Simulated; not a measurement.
# PaSi3 (Cmcm): zero-pressure volume and bulk modulus with PBE + D4

The task here is to estimate one member of a computed series from the others.

Program: an electronic-structure code. Level of theory: DFT PBE + D4 with U = 3 eV on Pa 5f, scalar-relativistic, plane waves, PAW. These are calculated values, not measurements.

13 further runs of the same task are left out: 13 set aside as unsound or not needed.

**The starting structure**

Symmetry: Cmcm, No. 63, orthorhombic system. The conventional cell has a = 6.023 Å, b = 10.544 Å, c = 4.523 Å, α = 90.00°, β = 90.00°, γ = 90.00°. Pa (site symmetry m2m) is surrounded by 12 Si at 3.03 to 3.06 Å. Si (site symmetry m) has 6 Si at 2.54 to 2.70 Å and 4 Pa at 3.03 to 3.06 Å as nearest neighbours. Si (site symmetry m2m) is surrounded by 6 Si at 2.54 to 2.70 Å and 4 Pa at 3.03 Å.

Coordinates:

```
Pa Si
1.0
     6.07128    0.02776    0.00000
    -3.01160    5.21624    0.00000
     0.00000    0.00000    4.52270
Pa Si
2 6
Direct
  0.34015 0.67008 0.75000
  0.65985 0.32992 0.25000
  0.13911 0.28354 0.25000
  0.13911 0.85557 0.25000
  0.72379 0.86189 0.25000
  0.86089 0.71646 0.75000
  0.86089 0.14443 0.75000
  0.27621 0.13811 0.75000
```

An earlier run at PBE+U (U_eff = 3 eV on Pa 5f) left this cell at 17.951 Å³/atom and 0.02 GPa (6×6×6 mesh), no gap, moments in the atoms' spheres Pa 0.77 μB.

Set-up of the first run:

File input.yaml:

```yaml
crystal:
  lattice:
    - [6.0712817038, 0.0277598574, 0.0]
    - [-3.0116001101, 5.2162444029, 0.0]
    - [0.0, 0.0, 4.5227008801]
  atoms:
    - { symbol: Pa, position: [0.3401506113, 0.6700753056, 0.75], spin: 0.85 }
    - { symbol: Pa, position: [0.6598493887, 0.3299246944, 0.25], spin: 0.85 }
    - { symbol: Si, position: [0.1391105133, 0.2835382493, 0.25] }
    - { symbol: Si, position: [0.1391105133, 0.8555722641, 0.25] }
    - { symbol: Si, position: [0.7237853569, 0.8618926784, 0.25] }
    - { symbol: Si, position: [0.8608894867, 0.7164617507, 0.75] }
    - { symbol: Si, position: [0.8608894867, 0.1444277359, 0.75] }
    - { symbol: Si, position: [0.2762146431, 0.1381073216, 0.75] }
basis:
  ecutwfc: 420
  ecutrho_ratio: 4
kpoints:
  mp_grid: { grid: [6, 6, 6] }
hamiltonian:
  xc: pbe
  dispersion: d4
  hubbard: { sites: [{ species: Pa, l: f, u_eff: 3.0 }] }
scf:
  occupations: { method: gaussian, width: 0.05 }
  lower_state_search: "off"
output:
  forces: true
  stress: true
  eigenvalues: true
  populations: true
magnetization:
  spin_polarized: true
relax:
  f_tol: 0.02
  max_steps: 40
  cell: { stress_tol: 0.2, fix: [volume] }
checkpoint:
  read: start.run
  write: ck
  compress: false
  write_wavefunctions: false
  write_every: 100000
```

start.run holds the state of a PBE+U run on this cell.

Started as:

```console
dft run input.yaml --threads 8 --pin off --max-ram 12288MiB --backend cpu --events-out ev --progress --plain --runs-dir out
```

Among the steps run: At the given cell; Stepping to 17.465 Å³/atom; Stepping to 17.160 Å³/atom; Volume × 1.02 of the new zero; Volume × 1.04 of the new zero; Volume × 1.06 of the new zero; Volume × 1.08 of the new zero.

One table of the session follows, with a row left open; its other results are not shown here.

It belongs to the step «Energy and pressure against volume». 

```
volume (Å³/atom)  energy (meV/atom)  pressure (GPa)
          17.160               0.00            0.03
          17.503               2.10           -1.89
          17.846               8.02           -3.57
          18.189                  ?               ?
          18.533              29.75           -6.43
```

**Question.** Estimate the row for volume (Å³/atom) = 18.189.

Worked estimate for «energy (meV/atom)». A straight line through the neighbours (17.846, 8.02) and (18.533, 29.75) gives 8.02 + (29.75 − 8.02) × (18.189 − 17.846) / (18.533 − 17.846) = 18.87; a parabola fitted to 3 rows on both sides gives 17.22.

The run gave: energy (meV/atom): 17.42; pressure (GPa): -5.08. In «energy (meV/atom)» the line misses by +1.45 and the parabola by -0.20.

Limits of these values: Warnings in the runs' records: filled band counts differ across k points.

Cost: 8 of the runs behind this (inputs of 8 atoms) needed 13 to 53 s of wall time each (median 48 s), on 8 threads of Arm Neoverse V1. Among them: PBE+U fixed-volume relaxation, 42 s. The hosts were shared with other jobs. The program was a development build.
